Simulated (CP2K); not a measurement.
# BSi2NH7F (SMILES B[SiH2][SiH](N)F): GFN2-xTB

Aim: the energy change on altering one bond length of BSi2NH7F at GFN2-xTB, from 2 runs. 

The calculation is run with CP2K 2026.2.

4 further runs of the same task are left out: 4 set aside as unsound or not needed.

**1. Starting point**

BSi2NH7F has 12 atoms, charge 0, and is taken as a singlet. As SMILES, `B[SiH2][SiH](N)F`. Geometry: a rough force-field guess. This is one conformer, not always the lowest.

Bond lengths: B1–Si2 1.942 Å, Si2–Si3 2.210 Å, Si3–N4 1.768 Å, Si3–F5 1.711 Å, B1–H6 1.115 Å, B1–H7 1.223 Å, Si2–H8 1.429 Å, Si2–H9 1.471 Å, Si3–H10 1.438 Å, N4–H11 0.981 Å, N4–H12 1.068 Å. Some angles: B1–Si2–Si3 107.8°, Si2–Si3–N4 112.3°, Si2–Si3–F5 109.7°, N4–Si3–F5 106.2°, B1–Si2–H8 111.4°, B1–Si2–H9 108.6°, Si3–Si2–H8 108.6°, Si3–Si2–H9 110.2°, Si2–B1–H6 124.0°, Si2–B1–H7 116.9°.

**2. Energy and forces at GFN2-xTB**

mol.inp

```
&GLOBAL
 PROJECT_NAME mol
 RUN_TYPE ENERGY_FORCE
 PRINT_LEVEL MEDIUM
&END

&FORCE_EVAL
 METHOD QS
 &DFT
  CHARGE 0
  MULTIPLICITY 1
  # Quickstep
  &QS
   METHOD XTB
   EPS_DEFAULT 1.0E-10
   &XTB
    GFN_TYPE TBLITE
    &TBLITE
     METHOD GFN2
    &END
    CHECK_ATOMIC_CHARGES F
   &END
  &END
  # no periodic images
  &POISSON
   PERIODIC NONE
   POISSON_SOLVER ANALYTIC
  &END
  # self-consistent field
  &SCF
   SCF_GUESS ATOMIC
   EPS_SCF 1.0E-07
   MAX_SCF 150
   ADDED_MOS 2
   &DIAGONALIZATION
    ALGORITHM STANDARD
   &END
   &MIXING
    METHOD DIRECT_P_MIXING
    ALPHA 0.4
   &END
   &SMEAR ON
    METHOD FERMI_DIRAC
    ELECTRONIC_TEMPERATURE [K] 300
   &END
  &END
  &PRINT
   &MOMENTS
    PERIODIC F
    REFERENCE COM
    MAX_MOMENT 1
   &END
   &MO ON
    ENERGIES T
    OCCUPATION_NUMBERS T
    NDIGITS 6
    &EACH
     QS_SCF 0
    &END
    ADD_LAST NUMERIC
   &END
   &HIRSHFELD OFF
   &END
  &END
 &END
 &SUBSYS
  &CELL
   ABC [angstrom] 20.3 20.9 20.5
   PERIODIC NONE
  &END
  &COORD
   SCALED T
   B    0.44561576   0.56481340   0.57310732
   Si   0.45280788   0.55451196   0.47922439
   Si   0.53443842   0.48714833   0.45985366
   N    0.52252217   0.41247847   0.49858537
   F    0.60632512   0.51747847   0.49057561
   H    0.47874384   0.54091866   0.60900488
   H    0.40302956   0.60132057   0.59293659
   H    0.39367488   0.52865550   0.45208293
   H    0.46729557   0.61725359   0.45000976
   H    0.54364039   0.47766986   0.39099512
   H    0.55927094   0.38274641   0.49159512
   H    0.51787192   0.42088038   0.54974634
  &END
 &END
 # extra output
 &PRINT
  &FORCES ON
  &END
 &END
&END
```

The run is started by

```bash
OMP_NUM_THREADS=1 cp2k.psmp mol.inp > mol.out
```

What it wrote:

```text
CP2K| version string:                                       CP2K version 2026.2
[...]
 GLOBAL| Method name                                                        CP2K
[...]
 GLOBAL| Run type                                                   ENERGY_FORCE
[...]
                             - Atoms:                                         12
[...]
                             - Spherical basis functions:                     37
[...]
 Number of electrons:                                                         30
[...]
  *** SCF run converged in    23 steps ***
[...]
  Fermi energy:                                                -0.32442196526361
[...]
 TB_DIPOLE| Moment [Debye]         -1.63221078      -0.58153570      -0.15881221
 TB_DIPOLE| Derivative [a.u.]       0.00000000       0.00000000       0.00000000
[...]
 ENERGY| Total FORCE_EVAL ( QS ) energy [hartree]            -15.932491080971117
 FORCES| Atomic forces [hartree/bohr]
 FORCES|   Atom     x               y               z               |f|
 FORCES|      1 -3.75980560E-02  3.15053515E-02 -7.45128406E-03   4.96157497E-02
 FORCES|      2 -3.57124129E-03  1.98226561E-02  1.81361221E-02   2.71036969E-02
 FORCES|      3  3.46160230E-02 -1.93582054E-02  9.11933569E-03   4.06960864E-02
 FORCES|      4 -1.52732042E-02  4.45153961E-02  2.97359522E-02   5.56697234E-02
 FORCES|      5 -2.22663738E-02 -1.02906228E-02 -1.30410099E-02   2.77805014E-02
 FORCES|      6  1.66223299E-02 -1.27878748E-02  2.09915711E-02   2.96728437E-02
 FORCES|      7  1.47423416E-02 -1.28647351E-02 -1.91076491E-03   1.96593253E-02
 FORCES|      8 -1.43052042E-02 -3.45721998E-03 -9.84180514E-03   1.77045860E-02
 FORCES|      9 -2.11957588E-03  2.97320463E-04 -4.09737099E-03   4.62271029E-03
 FORCES|     10  9.20548457E-03 -5.89282029E-03 -6.14790035E-03   1.25404528E-02
 FORCES|     11  1.74702533E-02 -1.94240536E-02 -1.41371145E-03   2.61629927E-02
 FORCES|     12  2.47722301E-03 -1.20651922E-02 -3.40791343E-02   3.62366236E-02
 FORCES| Sum     1.18828558E-16  3.46944695E-18  2.56739074E-16
[...]
```

Wall time 0.51 s (1 thread of Arm Neoverse N1, shared host); peak memory 0.14 GiB.

**3. The distorted shape at the same level**

mol.inp

```
&GLOBAL
  PROJECT_NAME mol
  RUN_TYPE ENERGY_FORCE
  PRINT_LEVEL MEDIUM
&END

&FORCE_EVAL
  METHOD QS
  &DFT
    &QS
      METHOD XTB
      EPS_DEFAULT 1.0E-10
      &XTB
        GFN_TYPE TBLITE
        &TBLITE
          METHOD GFN2
        &END
        CHECK_ATOMIC_CHARGES F
      &END
    &END
    &POISSON
      PERIODIC NONE
      POISSON_SOLVER ANALYTIC
    &END
    &SCF
      SCF_GUESS ATOMIC
      EPS_SCF 1.0E-07
      MAX_SCF 150
      ADDED_MOS 2
      &DIAGONALIZATION
        ALGORITHM STANDARD
      &END
      &MIXING
        METHOD DIRECT_P_MIXING
        ALPHA 0.4
      &END
      &SMEAR ON
        METHOD FERMI_DIRAC
        ELECTRONIC_TEMPERATURE [K] 300
      &END
    &END
    &PRINT
      &MOMENTS
        PERIODIC F
        REFERENCE COM
        MAX_MOMENT 1
      &END
      &MO ON
        ENERGIES T
        OCCUPATION_NUMBERS T
        NDIGITS 6
        &EACH
          QS_SCF 0
        &END
        ADD_LAST NUMERIC
      &END
      &HIRSHFELD OFF
      &END
    &END
  &END
  &SUBSYS
    &CELL
      ABC 20.3 21.1 20.5
      PERIODIC NONE
    &END
    &COORD
      SCALED T
      B    0.44561576   0.56935256   0.57310732
      Si   0.45280788   0.55914877   0.47922439
      Si   0.53443842   0.49242365   0.45985366
      N    0.52252217   0.41846156   0.49858537
      F    0.60632512   0.52246630   0.49057561
      H    0.47874384   0.54568431   0.60900488
      H    0.40302956   0.60551370   0.59293659
      H    0.39367488   0.53353739   0.45208293
      H    0.46729557   0.62129569   0.45000976
      H    0.54364039   0.48303502   0.39099512
      H    0.57213227   0.37870431   0.48914868
      H    0.51787192   0.42678384   0.54974634
    &END
  &END
  &PRINT
    &FORCES ON
    &END
  &END
&END
```

The run is started by

```bash
OMP_NUM_THREADS=1 cp2k.psmp -i mol.inp > mol.out 2>&1
```

What it wrote:

```text
CP2K| version string:                                       CP2K version 2026.2
[...]
 GLOBAL| Method name                                                        CP2K
[...]
 GLOBAL| Run type                                                   ENERGY_FORCE
[...]
                             - Atoms:                                         12
[...]
                             - Spherical basis functions:                     37
[...]
 Number of electrons:                                                         30
[...]
  *** SCF run converged in    23 steps ***
[...]
  Fermi energy:                                                -0.32538398170973
[...]
 TB_DIPOLE| Moment [Debye]         -1.67510180      -0.67997704      -0.07590748
 TB_DIPOLE| Derivative [a.u.]       0.00000000       0.00000000       0.00000000
[...]
 ENERGY| Total FORCE_EVAL ( QS ) energy [hartree]            -15.895757949078714
 FORCES| Atomic forces [hartree/bohr]
 FORCES|   Atom     x               y               z               |f|
 FORCES|      1 -3.74655600E-02  3.14472800E-02 -7.51482979E-03   4.94881024E-02
 FORCES|      2 -4.31464957E-03  2.07718511E-02  1.84255231E-02   2.80995712E-02
 FORCES|      3  3.87154895E-02 -2.59804162E-02  9.77928207E-03   4.76393274E-02
 FORCES|      4  5.92130106E-02 -2.29061690E-02  9.34921220E-03   6.41738341E-02
 FORCES|      5 -2.25519745E-02 -9.51897170E-03 -1.30890611E-02   2.77583482E-02
 FORCES|      6  1.66155363E-02 -1.27843512E-02  2.10603326E-02   2.97162126E-02
 FORCES|      7  1.47402630E-02 -1.28908748E-02 -1.98868270E-03   1.96826031E-02
 FORCES|      8 -1.42599383E-02 -3.72817302E-03 -9.88641509E-03   1.77478539E-02
 FORCES|      9 -2.13517548E-03  5.43589919E-04 -4.12548741E-03   4.67697666E-03
 FORCES|     10  8.88217843E-03 -5.04693808E-03 -6.21999893E-03   1.19604793E-02
 FORCES|     11 -6.52393826E-02  5.55617475E-02  1.75413465E-02   8.74699015E-02
 FORCES|     12  7.80020247E-03 -1.54685746E-02 -3.33312214E-02   3.75644816E-02
 FORCES| Sum     1.94289029E-16 -2.94902991E-17 -2.08166817E-17
[...]
```

Run time: 0.48 s. Hardware: 1 thread of Arm Neoverse N1, shared host; peak memory 0.14 GiB.

**4. Outcome**

Level: GFN2-xTB.

```
                                                          quantity         value
                                         first shape: total energy  -15.93249 Eh
            first shape: dipole moment (from atomic charges alone)        1.74 D
                                          first shape: HOMO energy      -9.73 eV
                                          first shape: LUMO energy      -7.95 eV
                                        first shape: HOMO–LUMO gap       1.78 eV
                             first shape: largest force on an atom    2.863 eV/Å
                                     distorted shape: total energy  -15.89576 Eh
        distorted shape: dipole moment (from atomic charges alone)        1.81 D
                                      distorted shape: HOMO energy      -9.74 eV
                                      distorted shape: LUMO energy      -7.98 eV
                                    distorted shape: HOMO–LUMO gap       1.77 eV
                         distorted shape: largest force on an atom    4.498 eV/Å
energy change with the N4–H11 bond stretched from 0.981 to 1.325 Å      1.000 eV
```

What this shows: With the N4–H11 bond stretched from 0.981 to 1.325 Å the energy rises by 1.00 eV (96.4 kJ/mol). The first shape isn't relaxed at this level, so the change isn't measured from a minimum. The largest force (first shape) is 2.86 eV/Å: the shape isn't a stationary point for this species at this level. The dipole (first shape) comes from point charges on the atoms alone, without atomic dipoles, so it is partial. The dipole (distorted shape) comes from point charges on the atoms alone, without atomic dipoles, so it is partial.
